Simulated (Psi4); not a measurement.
# CsCl (SMILES [Cl][Cs]): HF/3-21G

Aim: the vertical singlet–triplet gap of CsCl at HF/3-21G, from 2 runs. 

The calculation is run with Psi4 1.11.

3 further runs of the same task are left out: 2 that didn't finish, 1 set aside as unsound or not needed.

## (1) The molecule

CsCl: 2 atoms, total charge 0, spin state singlet. SMILES: `[Cl][Cs]`. The bond length is the measured one.

Bond lengths: Cl1–Cs2 2.906 Å.

## (2) Energy and gradient at HF/3-21G

Input file calc.in:

```
memory 1600 MB

molecule mol {
  Cl     0.000000     0.000000     0.000000
  Cs     0.000000     0.000000     2.906272
  symmetry c1
  no_reorient
  no_com
}

set basis 3-21G
set reference rhf
set puream true
set e_convergence 1e-09
set d_convergence 1e-08
set scf_type pk

E, wfn = gradient('scf', return_wfn=True)
oeprop(wfn, 'LOWDIN_CHARGES', 'WIBERG_LOWDIN_INDICES', 'MAYER_INDICES')
```

On the command line:

```
$ psi4 -i calc.in -o calc.out -n 1
```

calc.out, cut to the lines that bear on the results:

```text
[...]
  Running in c1 symmetry.
[...]
  Nuclear repulsion =  170.245831077218497
[...]
  Multiplicity = 1
[...]
  Nalpha       = 36
  Nbeta        = 36
[...]
    Number of basis functions: 48
[...]
   @RHF iter   1: -7987.42033546592029   -3.41906e+00   6.21190e-03 ADIIS/DIIS
[...]
   @RHF iter   8: -7987.46234200539311   -3.36513e-11   9.40009e-09 DIIS
[...]
    Orbital Energies [Eh]
    ---------------------
    Doubly Occupied:
       1A   -1265.522229     2A   -197.593801     3A   -185.786619
       4A   -185.786619     5A   -185.786578     6A   -103.902677
       7A    -42.576392     8A    -37.485576     9A    -37.485576
      10A    -37.485081    11A    -28.042778    12A    -28.042778
      13A    -28.042311    14A    -28.042311    15A    -28.042174
      16A    -10.293526    17A     -8.672701    18A     -7.756630
      19A     -7.755677    20A     -7.755677    21A     -6.749569
      22A     -6.749569    23A     -6.747876    24A     -3.362125
      25A     -3.362125    26A     -3.360392    27A     -3.360392
      28A     -3.359844    29A     -1.228596    30A     -0.886138
      31A     -0.682761    32A     -0.682761    33A     -0.672705
      34A     -0.295587    35A     -0.295587    36A     -0.294078
[...]
  @RHF Final Energy: -7987.46234200539311
   => Energetics <=
    Nuclear Repulsion Energy =            170.2458310772184973
    One-Electron Energy =              -11307.5207176497315231
    Two-Electron Energy =                3149.8125445671194029
    Total Energy =                      -7987.4623420053940208
[...]
 Multipole Moments:
 ------------------------------------------------------------------------------------
     Multipole            Electronic (a.u.)      Nuclear  (a.u.)        Total (a.u.)
 ------------------------------------------------------------------------------------
 L = 1.  Multiply by 2.5417464519 to convert [e a0] to [Debye]
 Dipole X            :         -0.0000000            0.0000000           -0.0000000
 Dipole Y            :         -0.0000000            0.0000000           -0.0000000
 Dipole Z            :       -296.8048155          302.0631969            5.2583814
 Magnitude           :                                                    5.2583814
[...]
  -Total Gradient:
     Atom            X                  Y                   Z
    ------   -----------------  -----------------  -----------------
       1       -0.000000000000    -0.000000000000     0.026094279593
       2        0.000000000000     0.000000000000    -0.026094274057
[...]
```

Wall time 3.3 s (1 thread of Intel Xeon Platinum 8259CL at 2.50GHz (Skylake/Cascade Lake), shared host); peak memory 0.19 GiB.

## (3) The triplet

Input file job.json:

```json
{
  "schema_name": "qcschema_input",
  "schema_version": 1,
  "molecule": {
    "schema_name": "qcschema_molecule",
    "schema_version": 2,
    "symbols": ["Cl", "Cs"],
    "geometry": [0.0, 0.0, 0.0, 0.0, 0.0, 5.49205812],
    "molecular_charge": 0,
    "molecular_multiplicity": 3,
    "fix_symmetry": "c1",
    "fix_com": true,
    "fix_orientation": true
  },
  "driver": "gradient",
  "model": {
    "method": "scf",
    "basis": "3-21G"
  },
  "keywords": {
    "reference": "uhf",
    "puream": true,
    "e_convergence": 1e-09,
    "d_convergence": 1e-08,
    "scf_type": "pk",
    "maxiter": 100,
    "scf_properties": ["DIPOLE", "QUADRUPOLE", "MULLIKEN_CHARGES"]
  }
}
```

On the command line:

```
$ psi4 --qcschema job.json -n 1 --memory 1600MB
```

stdout, cut to the lines that bear on the results:

```text
[...]
  Running in c1 symmetry.
[...]
  Nuclear repulsion =  170.245831265893429
[...]
  Multiplicity = 3
[...]
  Nalpha       = 37
  Nbeta        = 35
[...]
    Number of basis functions: 48
[...]
   @UHF iter   1: -7987.28151389333198   -3.28024e+00   4.31773e-03 DIIS/ADIIS
[...]
   @UHF iter  10: -7987.32563370348180   -8.18545e-12   7.72243e-09 DIIS
[...]
   @S^2 Observed:                2.000723876E+00
[...]
  @UHF Final Energy: -7987.32563370348180
   => Energetics <=
    Nuclear Repulsion Energy =            170.2458312658934290
    One-Electron Energy =              -11302.1070669273740350
    Two-Electron Energy =                3144.5356019580003704
    Total Energy =                      -7987.3256337034808894
  UHF NO Occupations:
  HONO-2 :   35  A 1.9999115
  HONO-1 :   36  A 1.0000000
[...]
 Multipole Moments:
 ------------------------------------------------------------------------------------
     Multipole            Electronic (a.u.)      Nuclear  (a.u.)        Total (a.u.)
 ------------------------------------------------------------------------------------
 L = 1.  Multiply by 2.5417464519 to convert [e a0] to [Debye]
 Dipole X            :          0.0000000            0.0000000            0.0000000
 Dipole Y            :         -0.0000000            0.0000000           -0.0000000
 Dipole Z            :       -302.4643223          302.0631966           -0.4011257
 Magnitude           :                                                    0.4011257
 L = 2.  Multiply by 1.3450342976 to convert [e a0^2] to [Debye ang]
 Quadrupole XX       :        -43.5547450            0.0000000          -43.5547450
 Quadrupole XY       :          0.0000000            0.0000000            0.0000000
[...]
  Mulliken Charges: (a.u.)
   Center  Symbol    Alpha    Beta     Spin     Total
       1    CL     8.99082  8.02398  0.96684 -0.01480
       2    CS    28.00918 26.97602  1.03316  0.01480
   Total alpha = 37.00000, Total beta = 35.00000, Total charge = -0.00000
[...]
  -Total Gradient:
     Atom            X                  Y                   Z
    ------   -----------------  -----------------  -----------------
       1       -0.000000000019     0.000000000012     0.037018890120
       2        0.000000000019    -0.000000000012    -0.037018892495
[...]
```

The result, in JSON:

```text
{
 "driver": "gradient",
 "model": {
  "method": "scf",
  "basis": "3-21G"
 },
 "success": true,
 "return_result": [-1.8743158221166155e-11, 1.2086325470167675e-11, 0.03701889012046588, 1.8743158221204412e-11, -1.2086325470125696e-11, -0.03701889249511699],
 "properties": {
  "calcinfo_nbasis": 48,
  "calcinfo_nmo": 48,
  "calcinfo_nalpha": 37,
  "calcinfo_nbeta": 35,
  "calcinfo_natom": 2,
  "nuclear_repulsion_energy": 170.24583126589343,
  "return_energy": -7987.325633703482,
  "return_gradient": [-1.8743158221166155e-11, 1.2086325470167675e-11, 0.03701889012046588, 1.8743158221204412e-11, -1.2086325470125696e-11, -0.03701889249511699],
  "scf_one_electron_energy": -11302.107066927374,
  "scf_two_electron_energy": 3144.5356019580004,
  "scf_dipole_moment": [2.9119834112892638e-09, -1.877776564190395e-09, -0.4011257332830951],
  "scf_total_energy": -7987.325633703482,
  "scf_total_gradient": [-1.8743158221166155e-11, 1.2086325470167675e-11, 0.03701889012046588, 1.8743158221204412e-11, -1.2086325470125696e-11, -0.03701889249511699],
  "scf_iterations": 10
 }
}
```

Wall time 3.3 s (1 thread of Intel Xeon Platinum 8259CL at 2.50GHz (Skylake/Cascade Lake), shared host); peak memory 0.2 GiB.

## (4) Results

Level: HF/3-21G.

| quantity | value |
| --- | --- |
| singlet: total energy | -7987.46234 Eh |
| singlet: dipole moment | 13.37 D |
| singlet: HOMO energy | -8.00 eV |
| singlet: LUMO energy | 0.35 eV |
| singlet: HOMO–LUMO gap | 8.35 eV |
| singlet: largest force on an atom | 1.342 eV/Å |
| triplet: total energy | -7987.32563 Eh |
| triplet: dipole moment | 1.02 D |
| triplet: HOMO energy (highest over α and β) | -3.18 eV |
| triplet: LUMO energy (lowest over α and β) | -2.29 eV |
| triplet: ⟨S²⟩ | 2.001 |
| triplet: largest force on an atom | 1.904 eV/Å |
| vertical energy of the triplet above the singlet | 3.720 eV |

**Reading.** At this shape the triplet lies 3.72 eV (359 kJ/mol) above the singlet. The largest force (singlet) is 1.34 eV/Å: the shape isn't a stationary point for this species at this level. Relativity is left out (singlet) although the molecule holds a heavy atom. Relativity is left out (triplet) although the molecule holds a heavy atom.
